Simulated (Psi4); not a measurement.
**As2 (SMILES [As]#[As]) at BLYP/def2-TZVPPD**

Aim: the energy change on altering one bond length of As2 at BLYP/def2-TZVPPD, from 2 runs. 

The results are computed with Psi4 1.11.

2 further runs of the same task are left out: 1 that didn't finish, 1 set aside as unsound or not needed.

## Step 1: The molecule

The species is As2 (2 atoms), meant as a singlet with charge 0. As SMILES, `[As]#[As]`. The coordinates come from a PBE0-D4/def2-TZVP relaxation.

Bond lengths: As1–As2 2.089 Å.

## Step 2: The energy at BLYP/def2-TZVPPD

Contents of run.py:

```python
import psi4

psi4.set_memory('2200 MB')
psi4.set_num_threads(1)
psi4.core.set_output_file('output.dat', False)

geom = psi4.geometry("""
0 1
As     0.00000000     0.00000000     0.00468652
As     0.00000000     0.00000000     3.95234329
units bohr
symmetry c1
""")

psi4.set_options({
    'basis': 'def2-TZVPPD',
    'puream': True,
    'e_convergence': 1e-09,
    'd_convergence': 1e-08,
    'scf_type': 'pk',
    'dft_radial_points': 99,
    'dft_spherical_points': 590,
})

E, wfn = psi4.energy("blyp", return_wfn=True)
psi4.oeprop(wfn, "LOWDIN_CHARGES", "MAYER_INDICES", "DIPOLE", title="BLYP")
print(f'total energy {E:.8f} hartree = {E * 27.211386:.5f} eV')
for k, v in sorted(psi4.core.scalar_variables().items()):
    print(f'{k:45s} {v:18.10f}')
```

Run with:

```console
$ python run.py
```

output.dat:

```text
[...]
  Running in c1 symmetry.
[...]
  Nuclear repulsion =  275.859848879415097
[...]
  Multiplicity = 1
[...]
  Nalpha       = 33
  Nbeta        = 33
[...]
    Number of basis functions: 108
[...]
   @RKS iter   1: -4469.41762181270497   -3.51165e+00   3.68921e-02 ADIIS/DIIS
[...]
   @RKS iter   9: -4471.87501694778712   -3.27418e-11   2.39093e-09 DIIS
[...]
    Orbital Energies [Eh]
    ---------------------
    Doubly Occupied:
       1A   -424.258751     2A   -424.258741     3A    -53.230206
       4A    -53.230160     5A    -47.623396     6A    -47.623396
       7A    -47.623376     8A    -47.623376     9A    -47.621376
      10A    -47.621342    11A     -6.730845    12A     -6.730729
      13A     -4.838668    14A     -4.838668    15A     -4.838569
      16A     -4.838569    17A     -4.834345    18A     -4.833062
      19A     -1.520868    20A     -1.516541    21A     -1.516541
      22A     -1.515877    23A     -1.515877    24A     -1.515740
      25A     -1.515740    26A     -1.510075    27A     -1.510075
      28A     -1.505838    29A     -0.600809    30A     -0.432866
      31A     -0.241482    32A     -0.233088    33A     -0.233088
[...]
  @RKS Final Energy: -4471.87501694778712
   => Energetics <=
    Nuclear Repulsion Energy =            275.8598488794150967
    One-Electron Energy =               -6778.5318153538319166
    Two-Electron Energy =                2196.9483990926246406
    DFT Exchange-Correlation Energy =    -166.1514495659944544
    Empirical Dispersion Energy =           0.0000000000000000
    VV10 Nonlocal Energy =                  0.0000000000000000
    Total Energy =                      -4471.8750169477871168
[...]
 Multipole Moments:
 ------------------------------------------------------------------------------------
     Multipole            Electronic (a.u.)      Nuclear  (a.u.)        Total (a.u.)
 ------------------------------------------------------------------------------------
 L = 1.  Multiply by 2.5417464519 to convert [e a0] to [Debye]
 Dipole X            :          0.0000000            0.0000000            0.0000000
 Dipole Y            :         -0.0000000            0.0000000           -0.0000000
 Dipole Z            :          0.0000003            0.0000000            0.0000003
 Magnitude           :                                                    0.0000003
[...]
```

Standard output:

```text
total energy -4471.87501695 hartree = -121685.91723 eV
CURRENT ENERGY                                  -4471.8750169478
CURRENT REFERENCE ENERGY                        -4471.8750169478
DD SOLVATION ENERGY                                 0.0000000000
DFT FUNCTIONAL TOTAL ENERGY                     -4471.8750169478
DFT TOTAL ENERGY                                -4471.8750169478
DFT VV10 ENERGY                                     0.0000000000
DFT XC ENERGY                                    -166.1514495660
GRID ELECTRONS ALPHA                               33.0000005748
GRID ELECTRONS BETA                                33.0000005748
GRID ELECTRONS TOTAL                               66.0000011496
NUCLEAR REPULSION ENERGY                          275.8598488794
ONE-ELECTRON ENERGY                             -6778.5318153538
PCM POLARIZATION ENERGY                             0.0000000000
PE ENERGY                                           0.0000000000
SCF ITERATION ENERGY                            -4471.8750169478
SCF ITERATIONS                                      9.0000000000
SCF TOTAL ENERGY                                -4471.8750169478
TWO-ELECTRON ENERGY                              2196.9483990926
XC GRID RADIAL POINTS                              99.0000000000
XC GRID SPHERICAL POINTS                          590.0000000000
XC GRID TOTAL POINTS                           109028.0000000000
```

It took 13 s on 1 thread of AMD EPYC 7R43 (Zen 3), shared host; peak memory 0.76 GiB.

## Step 3: The distorted shape: energy and forces at BLYP/def2-TZVPPD

Contents of input.json:

```json
{
  "schema_name": "qcschema_input",
  "schema_version": 1,
  "molecule": {
    "schema_name": "qcschema_molecule",
    "schema_version": 2,
    "symbols": ["As", "As"],
    "geometry": [0.0, 0.0, -1.17958594, 0.0, 0.0, 3.95234329],
    "molecular_charge": 0,
    "molecular_multiplicity": 1,
    "fix_symmetry": "c1"
  },
  "driver": "gradient",
  "model": {
    "method": "blyp",
    "basis": "def2-TZVPPD"
  },
  "keywords": {
    "reference": "rks",
    "puream": true,
    "e_convergence": 1e-09,
    "d_convergence": 1e-08,
    "scf_type": "pk",
    "dft_radial_points": 99,
    "dft_spherical_points": 590,
    "scf_properties": ["DIPOLE", "WIBERG_LOWDIN_INDICES", "LOWDIN_CHARGES"]
  }
}
```

Run with:

```console
$ psi4 --qcschema input.json -n 1 --memory 2200MB
```

stdout:

```text
[...]
  Running in c1 symmetry.
[...]
  Nuclear repulsion =  212.200899738440086
[...]
  Multiplicity = 1
[...]
  Nalpha       = 33
  Nbeta        = 33
[...]
    Number of basis functions: 108
[...]
   @RKS iter   1: -4469.40029012924424   -3.94952e+00   3.66230e-02 ADIIS/DIIS
[...]
   @RKS iter  11: -4471.80415463333611    9.09495e-13   6.77568e-11 DIIS
[...]
    Orbital Energies [Eh]
    ---------------------
    Doubly Occupied:
       1A   -424.280461     2A   -424.280459     3A    -53.249010
       4A    -53.249001     5A    -47.642168     6A    -47.642168
       7A    -47.642157     8A    -47.642157     9A    -47.641497
      10A    -47.641468    11A     -6.746922    12A     -6.746910
      13A     -4.853907    14A     -4.853907    15A     -4.853906
      16A     -4.853906    17A     -4.851256    18A     -4.851230
      19A     -1.530768    20A     -1.530767    21A     -1.530728
      22A     -1.530727    23A     -1.528909    24A     -1.528909
      25A     -1.528877    26A     -1.528472    27A     -1.528472
      28A     -1.527408    29A     -0.537186    30A     -0.478345
      31A     -0.232397    32A     -0.203091    33A     -0.203091
[...]
  @RKS Final Energy: -4471.80415463333611
   => Energetics <=
    Nuclear Repulsion Energy =            212.2008997384400857
    One-Electron Energy =               -6650.3951447399986137
    Two-Electron Energy =                2132.3862093847078540
    DFT Exchange-Correlation Energy =    -165.9961190164855793
    Empirical Dispersion Energy =           0.0000000000000000
    VV10 Nonlocal Energy =                  0.0000000000000000
    Total Energy =                      -4471.8041546333361111
[...]
 Multipole Moments:
 ------------------------------------------------------------------------------------
     Multipole            Electronic (a.u.)      Nuclear  (a.u.)        Total (a.u.)
 ------------------------------------------------------------------------------------
 L = 1.  Multiply by 2.5417464519 to convert [e a0] to [Debye]
 Dipole X            :          0.0000000            0.0000000            0.0000000
 Dipole Y            :         -0.0000000            0.0000000           -0.0000000
 Dipole Z            :          0.0000000            0.0000000            0.0000000
 Magnitude           :                                                    0.0000000
[...]
  -Total Gradient:
     Atom            X                  Y                   Z
    ------   -----------------  -----------------  -----------------
       1       -0.000000000000     0.000000000001    -0.085498620422
       2       -0.000000000002     0.000000000001     0.085498620422
[...]
```

The result, in JSON:

```text
{
 "driver": "gradient",
 "model": {
  "method": "blyp",
  "basis": "def2-TZVPPD"
 },
 "success": true,
 "return_result": [-1.6720688099527852e-13, 5.649658104071022e-13, -0.0854986204216327, -2.17417319207786e-12, 8.034371323587492e-13, 0.08549862042205753],
 "properties": {
  "calcinfo_nbasis": 108,
  "calcinfo_nmo": 108,
  "calcinfo_nalpha": 33,
  "calcinfo_nbeta": 33,
  "calcinfo_natom": 2,
  "nuclear_repulsion_energy": 212.20089973844009,
  "return_energy": -4471.804154633336,
  "return_gradient": [-1.6720688099527852e-13, 5.649658104071022e-13, -0.0854986204216327, -2.17417319207786e-12, 8.034371323587492e-13, 0.08549862042205753],
  "scf_one_electron_energy": -6650.395144739999,
  "scf_two_electron_energy": 2132.386209384708,
  "scf_xc_energy": -165.99611901648558,
  "scf_dipole_moment": [3.936472555692551e-14, -1.0248736626165182e-13, 1.2418315264994817e-09],
  "scf_total_energy": -4471.804154633336,
  "scf_total_gradient": [-1.6720688099527852e-13, 5.649658104071022e-13, -0.0854986204216327, -2.17417319207786e-12, 8.034371323587492e-13, 0.08549862042205753],
  "scf_iterations": 11
 }
}
```

It took 39 s on 1 thread of AMD EPYC 7R43 (Zen 3), shared host; peak memory 0.76 GiB.

## Step 4: What came out

At BLYP/def2-TZVPPD:

| quantity | value |
| --- | --- |
| first shape: total energy | -4471.87502 Eh |
| first shape: dipole moment | 0.00 D |
| first shape: HOMO energy | -6.34 eV |
| first shape: LUMO energy | -3.22 eV |
| first shape: HOMO–LUMO gap | 3.13 eV |
| distorted shape: total energy | -4471.80415 Eh |
| distorted shape: dipole moment | 0.00 D |
| distorted shape: HOMO energy | -5.53 eV |
| distorted shape: LUMO energy | -4.23 eV |
| distorted shape: HOMO–LUMO gap | 1.30 eV |
| distorted shape: largest force on an atom | 4.397 eV/Å |
| energy change with the As1–As2 bond stretched from 2.089 to 2.716 Å | 1.928 eV |

In words: With the As1–As2 bond stretched from 2.089 to 2.716 Å the energy rises by 1.93 eV (44 kcal/mol). The first shape isn't relaxed at this level, so the change isn't measured from a minimum.
